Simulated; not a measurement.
The system is HfGe.

```xyz
2
Lattice="3.2197 0.0000 0.0000 0.0000 3.2197 0.0000 0.0000 0.0000 4.1084" Properties=species:S:1:pos:R:3 pbc="T T T"
Hf    1.6098    1.6098    0.0000
Ge    0.0000    0.0000    0.0000
```

The cell was built by a generator and needn't be a form met in nature.

- Program: an electronic-structure code
- Task: relaxation of cell and atoms
- Functional: PBE0
- Potentials or basis: built-in PAW
- Cutoff: 420 eV (not typed: the program's choice for these potentials)
- k mesh: 4 × 4 × 4
- Occupations: fermi-dirac, width 0.05 eV
- Spin: no spin polarisation

At the start: volume 21.29 Å³/atom.

**Question.** Where does the relaxation end?

**Answer.** It ends after 10 steps and the volume is 28.71 Å³/atom (+34.8 %); space group P4/mmm (No. 123, to 0.05 Å).

The path:
```csv
step,energy change (eV),largest force (eV/Å),volume (Å³)
1,0.0000,0.0000,42.59
2,-1.8351,0.0000,46.88
3,-2.7360,0.0000,52.06
4,-2.9567,0.0000,56.51
5,-2.9608,0.0000,56.11
6,-2.9608,0.0000,56.33
7,-2.9980,0.0000,56.33
8,-3.0004,0.0000,57.17
9,-3.0005,0.0000,57.41
10,-3.0008,0.0000,57.41
```

Final structure:
```
CELL_PARAMETERS angstrom
3.69108 0.00000 0.00000
0.00000 3.69108 0.00000
0.00000 0.00000 4.21405
ATOMIC_POSITIONS crystal
Hf 0.50000 0.50000 0.00000
Ge 0.00000 0.00000 0.00000
```

Caveat: the k mesh is coarse (spacing up to 0.49 Å⁻¹), so the values aren't converged, least of all with exact exchange; the volume moved by over 15 %; the plane-wave basis is chosen anew once the cell has moved, so the energies of steps on either side of that aren't comparable; the PAW data sets come from PBE, with cores solved anew for the run's functional, which leaves a small shift of forces and pressure.

Cost: the PBE0 cell relaxation behind this (2 atoms in its input) took 2.7 min of wall time on one NVIDIA H100 GPU, with 2 threads of AMD EPYC 7R13 (Zen 3). The host was shared with other jobs. The program was a development build.
